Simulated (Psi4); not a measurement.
# CHBrF (SMILES F[CH]Br) at UM06-2X/6-31G(d) (density fitting with cc-pvqz-jkfit, spherical functions, sweep point 5)

Aim: the vertical doublet–quartet gap of CHBrF at UM06-2X/6-31G* (density fitting with cc-pvqz-jkfit, spherical functions, sweep point 5), from 2 runs. 

The results are computed with Psi4 1.11.

4 further runs of the same task are left out: 2 for a known fault of the program, 2 set aside as unsound or not needed.

## 1. The system as given

CHBrF has 4 atoms, charge 0, and is taken as a doublet. SMILES: `F[CH]Br`. Geometry: relaxed at PBE0-D4/def2-TZVP.

Bond lengths: F1–C2 1.322 Å, C2–Br3 1.863 Å, C2–H4 1.086 Å. Angles: F1–C2–Br3 115.3°, F1–C2–H4 114.5°, Br3–C2–H4 116.6°.

## 2. A single-point energy at UM06-2X/6-31G(d) (density fitting with cc-pvqz-jkfit, spherical functions, sweep point 5)

The input, calc.py:

```python
import psi4

psi4.set_memory('1600 MB')
psi4.set_num_threads(1)
psi4.set_output_file('run.log', False)

molecule = psi4.geometry("""
0 2
F     -0.51646215    -1.97967709     1.49118288
C      0.42424351    -0.35621337    -0.15949288
Br    -1.94679585     1.64273892    -1.82453057
H      2.14370532     0.57920106     0.45447913
units au
symmetry c1
""")

psi4.set_options({
    'basis': '6-31G*',
    'reference': 'uks',
    'puream': True,
    'scf_type': 'df',
    'dft_radial_points': 99,
    'dft_spherical_points': 590,
    'df_basis_scf': 'cc-pvqz-jkfit',
    'maxiter': 150,
})

e_tot, wfn = psi4.energy("M06-2X", return_wfn=True)
print('E =', round(e_tot, 9))
for k, v in sorted(psi4.core.scalar_variables().items()):
    print(f'{k:45s} {v:18.10f}')
```

On the command line:

```
$ python calc.py
```

run.log:

```text
[...]
  Running in c1 symmetry.
[...]
  Nuclear repulsion =  155.414724264692836
[...]
  Multiplicity = 2
[...]
  Nalpha       = 26
  Nbeta        = 25
[...]
    Number of basis functions: 62
[...]
   @DF-UKS iter   1: -2712.03695369252137   -1.58881e+00   2.14922e-02 DIIS/ADIIS
[...]
   @DF-UKS iter  10: -2712.28346006331276   -7.46695e-09   3.51459e-07 DIIS
[...]
   @S^2 Observed:                7.539895663E-01
[...]
    Orbital Energies [Eh]
    ---------------------
    Alpha Occupied:
       1A   -485.305129     2A    -63.351229     3A    -57.176160
       4A    -57.174119     5A    -57.173690     6A    -25.288293
       7A    -10.685698     8A     -9.037673     9A     -6.861223
      10A     -6.851627    11A     -6.850525    12A     -2.872689
      13A     -2.869475    14A     -2.868586    15A     -2.860373
      16A     -2.860357    17A     -1.398718    18A     -0.928722
      19A     -0.763256    20A     -0.632582    21A     -0.595531
      22A     -0.583743    23A     -0.456360    24A     -0.402231
      25A     -0.371227    26A     -0.278987
    Alpha Virtual:
[...]
  @DF-UKS Final Energy: -2712.28346006331276
   => Energetics <=
    Nuclear Repulsion Energy =            155.4147242646928362
    One-Electron Energy =               -4082.7015137159241931
    Two-Electron Energy =                1265.7807373874168206
    DFT Exchange-Correlation Energy =     -50.7774079994985001
    Empirical Dispersion Energy =           0.0000000000000000
    VV10 Nonlocal Energy =                  0.0000000000000000
    Total Energy =                      -2712.2834600633127593
[...]
 Multipole Moments:
 ------------------------------------------------------------------------------------
     Multipole            Electronic (a.u.)      Nuclear  (a.u.)        Total (a.u.)
 ------------------------------------------------------------------------------------
 L = 1.  Multiply by 2.5417464519 to convert [e a0] to [Debye]
 Dipole X            :         -3.2938324            3.7188110            0.4249786
 Dipole Y            :          2.6983735           -2.4958808            0.2024926
 Dipole Z            :         -2.8283278            2.9056500            0.0773222
 Magnitude           :                                                    0.4770627
[...]
```

The script printed:

```text
E = -2712.283460063
CURRENT ENERGY                                  -2712.2834600633
CURRENT REFERENCE ENERGY                        -2712.2834600633
DD SOLVATION ENERGY                                 0.0000000000
DFT FUNCTIONAL TOTAL ENERGY                     -2712.2834600633
DFT TOTAL ENERGY                                -2712.2834600633
DFT VV10 ENERGY                                     0.0000000000
DFT XC ENERGY                                     -50.7774079995
GRID ELECTRONS ALPHA                               26.0000000072
GRID ELECTRONS BETA                                25.0000000102
GRID ELECTRONS TOTAL                               51.0000000174
NUCLEAR REPULSION ENERGY                          155.4147242647
ONE-ELECTRON ENERGY                             -4082.7015137159
PCM POLARIZATION ENERGY                             0.0000000000
PE ENERGY                                           0.0000000000
SCF ITERATION ENERGY                            -2712.2834600633
SCF ITERATIONS                                     10.0000000000
SCF TOTAL ENERGY                                -2712.2834600633
TWO-ELECTRON ENERGY                              1265.7807373874
XC GRID RADIAL POINTS                              99.0000000000
XC GRID SPHERICAL POINTS                          590.0000000000
XC GRID TOTAL POINTS                           220998.0000000000
```

Wall time 17 s (1 thread of AMD EPYC 7R43 (Zen 3), shared host); peak memory 0.98 GiB.

## 3. The quartet

The input, job.py:

```python
import psi4

psi4.set_memory('1600 MB')
psi4.set_num_threads(1)
psi4.set_output_file('run.log', False)

mol = psi4.geometry("""
0 4
F     -0.51646215    -1.97967709     1.49118288
C      0.42424351    -0.35621337    -0.15949288
Br    -1.94679585     1.64273892    -1.82453057
H      2.14370532     0.57920106     0.45447913
units bohr
symmetry c1
""")

options = {'reference': 'uks', 'puream': True, 'scf_type': 'df', 'dft_radial_points': 99, 'dft_spherical_points': 590, 'df_basis_scf': 'cc-pvqz-jkfit', 'maxiter': 150}
psi4.set_options(options)

E, wfn = psi4.energy('m06-2x/6-31G*', molecule=mol, return_wfn=True)
print('E =', round(E, 9))
```

On the command line:

```
$ python job.py
```

run.log:

```text
[...]
  Running in c1 symmetry.
[...]
  Nuclear repulsion =  155.414724264692836
[...]
  Multiplicity = 4
[...]
  Nalpha       = 27
  Nbeta        = 24
[...]
    Number of basis functions: 62
[...]
   @DF-UKS iter   1: -2711.81483013324214   -1.36669e+00   2.09674e-02 DIIS/ADIIS
[...]
   @DF-UKS iter  11: -2712.04109881429667   -7.14035e-08   8.03894e-07 DIIS
[...]
   @S^2 Observed:                3.757341956E+00
[...]
    Orbital Energies [Eh]
    ---------------------
    Alpha Occupied:
       1A   -485.368546     2A    -63.411414     3A    -57.239646
       4A    -57.234505     5A    -57.232619     6A    -25.257981
       7A    -10.592850     8A     -9.098193     9A     -6.927773
      10A     -6.911854    11A     -6.905814    12A     -2.937743
      13A     -2.933487    14A     -2.929202    15A     -2.918449
      16A     -2.917326    17A     -1.370050    18A     -0.981862
      19A     -0.756676    20A     -0.607795    21A     -0.590421
      22A     -0.567671    23A     -0.465326    24A     -0.455158
      25A     -0.434610    26A     -0.266686    27A     -0.123249
    Alpha Virtual:
[...]
  @DF-UKS Final Energy: -2712.04109881429667
   => Energetics <=
    Nuclear Repulsion Energy =            155.4147242646928362
    One-Electron Energy =               -4081.1951204009710636
    Two-Electron Energy =                1264.5336422382449655
    DFT Exchange-Correlation Energy =     -50.7943449162631211
    Empirical Dispersion Energy =           0.0000000000000000
    VV10 Nonlocal Energy =                  0.0000000000000000
    Total Energy =                      -2712.0410988142966744
[...]
 Multipole Moments:
 ------------------------------------------------------------------------------------
     Multipole            Electronic (a.u.)      Nuclear  (a.u.)        Total (a.u.)
 ------------------------------------------------------------------------------------
 L = 1.  Multiply by 2.5417464519 to convert [e a0] to [Debye]
 Dipole X            :         -3.5798403            3.7188110            0.1389707
 Dipole Y            :          2.8500886           -2.4958808            0.3542078
 Dipole Z            :         -3.0366848            2.9056500           -0.1310348
 Magnitude           :                                                    0.4024253
[...]
```

On the terminal:

```text
E = -2712.041098814
```

Run time: 18 s. Hardware: 1 thread of AMD EPYC 7R43 (Zen 3), shared host; peak memory 0.99 GiB.

## 4. What came out

At UM06-2X/6-31G* (density fitting with cc-pvqz-jkfit, spherical functions, sweep point 5):

| quantity | value |
| --- | --- |
| doublet: total energy | -2712.28346 Eh |
| doublet: dipole moment | 1.21 D |
| doublet: HOMO energy (highest over α and β) | -7.59 eV |
| doublet: LUMO energy (lowest over α and β) | -0.60 eV |
| doublet: ⟨S²⟩ | 0.754 |
| quartet: total energy | -2712.04110 Eh |
| quartet: dipole moment | 1.02 D |
| quartet: HOMO energy (highest over α and β) | -3.35 eV |
| quartet: ⟨S²⟩ | 3.757 |
| vertical energy of the quartet above the doublet | 6.595 eV |

**Reading.** At this shape the quartet lies 6.59 eV (152 kcal/mol) above the doublet.
